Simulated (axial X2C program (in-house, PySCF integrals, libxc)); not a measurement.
# SbO: from the state search to constants

Aim: find the lowest determinant of SbO, scan the bond at several levels and fit the constants, once spin-free and once with spin–orbit coupling.

The runs use an in-house X2C program for linear molecules on PySCF integrals; all-electron X2C, Sb dyall-cv3z, O dyall-av3z.

All values are calculated.

## (1) The job

Input file task.json:

```json
{"zs": [51, 8], "q": 0, "bas": ["dyall-cv3z", "dyall-av3z"], "levels": ["PBE0", "HF", "B3LYP"], "cc": true, "r0": 1.9, "thr": -2.0, "nmax": 110, "npts": 10, "nst": 2, "ntry": 8}
```

Keys: zs atomic numbers; q charge; bas basis sets; levels methods (HF also brings MP2); cc coupled cluster on or off; r0 starting distance in Å; thr threshold in hartree for freezing inner shells (an s shell follows its p shell); nmax most natural virtual spinors; npts points asked for on the curve; nst determinants followed; ntry starts of the search.

On the command line:

```bash
python so2c.py task.json out
```

Spin-free means the one-electron spin-free X2C Hamiltonian; two-component (2c) means X2C with spin–orbit coupling and atomic mean-field two-electron Coulomb and Gaunt terms. Basis: Sb dyall-cv3z contracted to [11s12p8d4f1g], O dyall-av3z contracted to [7s6p3d2f]; Gaussian nuclei, density fitting. Masses: Sb 120.904 u, O 15.995 u.

Notation: σ, π±, δ± give the projection m of an orbital's angular momentum (0, ±1, ±2), α and β its spin, Λ and M_S the sums; ω is the projection of a spinor's total angular momentum and Ω the sum. Logs are in hartree.

The results follow Hamiltonian by Hamiltonian and level by level.

## (2) State search with PBE0

PBE0 moves the distance from 1.900 Å to 1.811 Å and compares determinants there.

Spin-free determinants:

```csv
ΔE (eV),state,open shells
0.00,"M_S = 1/2, Λ = 1",beyond closed shells: π+α
2.38,"M_S = 3/2, Λ = 1","beyond closed shells: 2 × π+α, π+β, 2 × π-α"
2.71,"M_S = 3/2, Λ = 0","beyond closed shells: σα, π+α, π-α"
3.14,"M_S = 1/2, Λ = 0","beyond closed shells: σβ, π+α, π-α"
3.31,"M_S = 1/2, Λ = 0",beyond closed shells: σα
3.40,"M_S = 1/2, Λ = 1","beyond closed shells: π+α, 2 × π+β, 2 × π-α"
3.40,"M_S = 1/2, Λ = 3","beyond closed shells: 2 × π+α, 2 × π+β, π-α"
```

Two-component determinants:

| ΔE (eV) | state | open shells |
| --- | --- | --- |
| 0.00 | Ω = 1/2 | excess of +ω over −ω: ω = 1/2 |
| 0.30 | Ω = 3/2 | excess of +ω over −ω: ω = 3/2 |
| 2.51 | Ω = 5/2 | excess of +ω over −ω: ω = -1/2, 2 × ω = 3/2 |
| 2.57 | Ω = 1/2 | excess of +ω over −ω: 2 × ω = -1/2, ω = 3/2 |
| 3.16 | Ω = 3/2 | excess of +ω over −ω: ω = 3/2 |
| 3.53 | Ω = 7/2 | excess of +ω over −ω: ω = 1/2, 2 × ω = 3/2 |
| 3.58 | Ω = 5/2 | excess of +ω over −ω: 2 × ω = 1/2, ω = 3/2 |

## (3) PBE0, spin-free

State followed: M_S = 1/2, Λ = 1 (beyond closed shells: π+α). The scan is laid around 1.811 Å, a first estimate of the minimum, and this SCF restarts from the orbitals of the search.

The SCF at the reference distance of 1.811 Å:

```text
spin-free X2C-1e  PBE0
basis functions 178  fitting functions 933  grid points 5075
iter        total energy     max residual
   1      -6555.687621075     8.41e-06
   2      -6555.687621081     6.73e-06
   3      -6555.687621084     6.27e-06
   4      -6555.687621087     6.42e-06
   5      -6555.687621087     4.93e-06
converged
one-electron -9241.64079273  Coulomb 2747.03374159  exact exchange -44.37435209  xc functional -135.92449619  nuclear repulsion 119.21827833
```

Along the bond, energies from the lowest point:

| R (Å) | E (eV) | μ (D) | HOMO (eV) | LUMO (eV) | iterations |
| --- | --- | --- | --- | --- | --- |
| 1.576 | 1.6292 | -2.46 | -5.11 | -3.23 | 14 |
| 1.648 | 0.6629 | -2.82 | -5.30 | -3.40 | 13 |
| 1.702 | 0.2558 | -3.08 | -5.43 | -3.53 | 12 |
| 1.757 | 0.0507 | -3.32 | -5.57 | -3.66 | 14 |
| 1.811 | 0.0000 | -3.55 | -5.70 | -3.79 | 5 |
| 1.874 | 0.0855 | -3.80 | -5.85 | -3.93 | 15 |
| 1.938 | 0.2826 | -4.03 | -5.99 | -4.05 | 16 |
| 2.019 | 0.6300 | -4.09 | -6.15 | -4.02 | 21 |
| 2.119 | 1.0699 | -3.90 | -6.30 | -3.84 | 22 |
| 2.264 | 1.6679 | -3.80 | -6.49 | -3.61 | 45 |

Dipoles are positive if O is the positive end.

Outer orbitals at the reference distance:

```csv
symmetry,occupied,ε (eV),atomic character
σα,yes,-25.73,"75% O s, 8% Sb p, 7% Sb s"
σβ,yes,-25.39,"74% O s, 8% Sb p, 7% Sb s"
σα,yes,-14.76,"57% Sb s, 26% O p, 8% O s"
σβ,yes,-14.01,"55% Sb s, 30% O p, 8% O s"
π+α,yes,-9.63,"76% O p, 20% Sb p"
σα,yes,-9.35,"58% O p, 26% Sb p, 10% Sb s"
σβ,yes,-9.08,"55% O p, 27% Sb p, 12% Sb s"
π-α,yes,-9.03,"73% O p, 23% Sb p, 2% Sb d"
π+β,yes,-8.75,"76% O p, 18% Sb p, 3% Sb d"
π-β,yes,-8.75,"76% O p, 18% Sb p, 3% Sb d"
π+α,yes,-5.70,"68% Sb p, 19% O p, 6% Sb d"
π-α,no,-3.79,"65% Sb p, 22% O p, 7% Sb d"
π-β,no,-3.01,"69% Sb p, 18% O p, 6% Sb d"
π+β,no,-3.01,"69% Sb p, 18% O p, 6% Sb d"
σα,no,-0.56,"58% Sb p, 21% Sb d, 10% O p"
```

PBE0 fields in the half plane through the axis: z from -2.4 to 4.2 Å across, distance from the axis 0.15 to 2.25 Å upwards; Sb lies at z = 0 and O at z = 1.811 Å; the ELF is damped to zero where the density is low.

log10 density (e/bohr³). Ten even steps from '0' (-5.42 ) to '9' (1.83 ):
```
12223333333332222211000
12233344443333332221100
22334444444444333322110
23344455554444444332211
23344555555555554433211
23445566666556665543221
33445567876666766543321
33455678987667876544321
```

ELF. Ten even steps from ' ' (0.00 ) to '@' (0.88 ):
```
      ..::==++++==--::                        
    ..--++########++--..                      
    ::++##%%%%%%%%**==::..........            
  ..--**%%@@%%%%##**==--::--------::..        
  ::++##%%%%**==--------==********==::        
  ::++%%%%**--------::--**%%@@@@%%**--..      
  --**%%##==--##%%##--::%%@@@@@@@@%%++::      
  --**%%##--**++%%++++::%%**==**@@%%++::      
```

No constants are quoted: the dipole of the solution doesn't run smoothly along the scan, a sign that its character may change, so the fit is set aside.

## (4) HF, spin-free

Output at 1.811 Å:

```text
spin-free X2C-1e  HF
basis functions 178  fitting functions 933  grid points 5075
iter        total energy     max residual
   1      -6552.886181166     3.71e-01
   2      -6552.914098992     8.83e-03
   3      -6552.914764706     1.13e-02
   4      -6552.916111008     2.68e-03
   5      -6552.916310256     1.29e-03
   6      -6552.916383273     1.44e-03
   7      -6552.916461760     1.48e-03
   8      -6552.916504992     1.59e-03
   9      -6552.916345388     1.24e-03
  10      -6552.916009843     7.56e-04
  11      -6552.915891588     5.92e-04
  12      -6552.915854844     5.52e-04
  13      -6552.915780545     5.85e-04
  14      -6552.915757597     6.09e-04
  15      -6552.916187930     1.93e-03
  16      -6552.915973006     1.09e-03
  17      -6552.916123104     2.09e-03
  18      -6552.916001908     1.42e-03
  19      -6552.916160782     2.03e-03
  20      -6552.916175576     2.09e-03
  21      -6552.916265444     2.48e-03
  22      -6552.916151099     1.98e-03
  23      -6552.886181166     3.37e-01
  24      -6552.914094184     1.01e-02
  25      -6552.914750293     3.67e-02
  26      -6552.916221894     5.18e-03
  27      -6552.916340069     1.94e-03
  28      -6552.916530843     6.41e-03
  29      -6552.916806374     8.68e-03
  30      -6552.916914452     1.68e-02
  31      -6552.918195321     1.03e-02
  32      -6552.920420909     1.33e-02
  33      -6552.923696130     1.58e-02
  34      -6552.927351601     1.57e-02
  35      -6552.933665157     1.03e-02
  36      -6552.935925859     5.49e-03
  37      -6552.936337894     2.38e-03
  38      -6552.936410412     8.34e-04
  39      -6552.936416352     2.85e-04
  40      -6552.936418096     1.04e-04
  41      -6552.936418405     5.08e-05
  42      -6552.936418516     3.08e-05
  43      -6552.936418546     1.72e-05
  44      -6552.936418553     7.67e-06
  45      -6552.936418554     3.33e-06
  46      -6552.936418554     1.30e-06
converged
one-electron -9240.85217991  Coulomb 2746.39116886  exact exchange -177.69368583  xc functional 0.00000000  nuclear repulsion 119.21827833
```

No constants are quoted: the dipole of the solution doesn't run smoothly along the scan, a sign that its character may change, so the fit is set aside.

## (5) B3LYP, spin-free

Output at 1.811 Å:

```text
spin-free X2C-1e  B3LYP
basis functions 178  fitting functions 933  grid points 5075
iter        total energy     max residual
   1      -6556.191895935     6.20e-02
   2      -6556.193262244     4.26e-03
   3      -6556.190250088     1.76e-02
   4      -6556.193427324     3.25e-03
   5      -6556.193532113     5.38e-04
   6      -6556.193537828     4.00e-04
   7      -6556.193544286     1.51e-04
   8      -6556.193546705     6.15e-05
   9      -6556.193546794     5.44e-06
  10      -6556.193546796     3.14e-06
converged
one-electron -9241.58644601  Coulomb 2746.97344196  exact exchange -35.49590044  xc functional -145.30292063  nuclear repulsion 119.21827833
```

Re = 1.820 Å, ωe = 853 cm⁻¹, Be = 0.3603 cm⁻¹, De = 4.26 eV, μ = -3.59 D.

## (6) MP2 and beyond, spin-free

Correlated methods: 21 electrons correlated (frozen shells, counted by type: Sb 4 s, 3 p, 1 d; O 1 s), 257 virtual spinors in MP2, 110 natural virtuals in coupled cluster.

Output of the correlated part at 1.811 Å:

```text
correlated 21  virtual 257  natural virtual 110  E(MP2) -0.782752382  MP2 remainder -0.074507708
iter   CCSD correlation   residual
   1     -0.665110523   1.68e-01
   2     -0.682801908   9.20e-02
   3     -0.692850782   6.42e-02
   4     -0.698351458   4.62e-02
   5     -0.702851810   2.49e-02
   6     -0.703767028   9.90e-03
   7     -0.704106702   4.76e-03
   8     -0.704291703   2.41e-03
   9     -0.704159139   1.21e-03
  10     -0.704226149   5.84e-04
  11     -0.704207783   2.70e-04
  12     -0.704206730   1.23e-04
  13     -0.704206277   7.01e-05
  14     -0.704205671   3.80e-05
  15     -0.704205390   1.66e-05
  16     -0.704205174   7.20e-06
  17     -0.704205125   3.23e-06
  18     -0.704205065   1.69e-06
  19     -0.704205030   6.43e-07
  20     -0.704205021   3.33e-07
(T) -0.023382528  T1 0.0955  D1 0.3829  max T2 0.120
```

T1 in the output is the amplitude norm over the root of the electron number; divide by √2 for the Lee–Taylor value.

MP2: No constants are quoted: the dipole of the HF reference doesn't run smoothly along the scan, a sign that its character may change, so the fit is set aside.

CCSD: No constants are quoted: the dipole of the HF reference doesn't run smoothly along the scan, a sign that its character may change, so the fit is set aside.

CCSD(T): No constants are quoted: the dipole of the HF reference doesn't run smoothly along the scan, a sign that its character may change, so the fit is set aside.

## (7) A higher determinant, spin-free

State: M_S = 3/2, Λ = 1 (beyond closed shells: 2 × π+α, π+β, 2 × π-α).

Output at the reference distance:

```text
spin-free X2C-1e  PBE0
basis functions 178  fitting functions 933  grid points 5075
iter        total energy     max residual
   1      -6555.600288811     2.19e-05
   2      -6555.600288831     1.09e-05
   3      -6555.600288835     7.06e-06
   4      -6555.600288837     2.62e-06
   5      -6555.600288838     1.44e-06
converged
one-electron -9241.87514873  Coulomb 2747.41561774  exact exchange -44.40945602  xc functional -135.94958016  nuclear repulsion 119.21827833
```

| R (Å) | E above the lowest PBE0 point (eV) |
| --- | --- |
| 1.576 | 5.867 |
| 1.648 | 4.280 |
| 1.702 | 3.435 |
| 1.757 | 2.816 |
| 1.811 | 2.376 |
| 1.874 | 2.038 |
| 1.938 | 1.845 |
| 2.019 | 1.752 |
| 2.119 | 1.804 |

No constants are quoted: too few points lie around the minimum for a second fit to confirm the first.

## (8) The spin-free curves together

Energy (eV) of the followed determinant, spin-free, from each level's lowest point:

| R (Å) | PBE0 (dipole not smooth) | HF (dipole not smooth) | MP2 (HF's dipole not smooth) | CCSD (HF's dipole not smooth) | CCSD(T) (HF's dipole not smooth) | B3LYP |
| --- | --- | --- | --- | --- | --- | --- |
| 1.576 | 1.629 | 1.972 | 1.020 | n/a | n/a | 1.777 |
| 1.648 | 0.663 | 1.092 | 0.000 | 0.411 | 0.381 | 0.763 |
| 1.702 | 0.256 | 0.670 | 0.604 | 0.155 | 0.150 | 0.321 |
| 1.757 | 0.051 | 0.346 | 0.671 | 0.013 | 0.010 | 0.083 |
| 1.811 | 0.000 | 0.139 | 0.694 | 0.000 | 0.000 | 0.000 |
| 1.874 | 0.085 | 0.019 | 0.740 | 0.097 | 0.110 | 0.050 |
| 1.938 | 0.283 | 0.000 | 0.822 | 0.264 | 0.299 | 0.214 |
| 2.019 | 0.630 | 0.083 | 0.976 | 0.524 | 0.589 | 0.539 |
| 2.119 | 1.070 | 0.288 | 1.228 | n/a | n/a | 1.027 |
| 2.264 | 1.668 | 0.643 | 1.799 | n/a | n/a | 1.670 |

(Part 1 of 2 ends here.)

Time and hardware: 13 timed runs behind this (inputs of 2 atoms) took 3.8 s to 5 min of wall time each (median 9.1 s), on one thread of Intel Xeon at 2.3 GHz. The hosts were shared with other jobs.
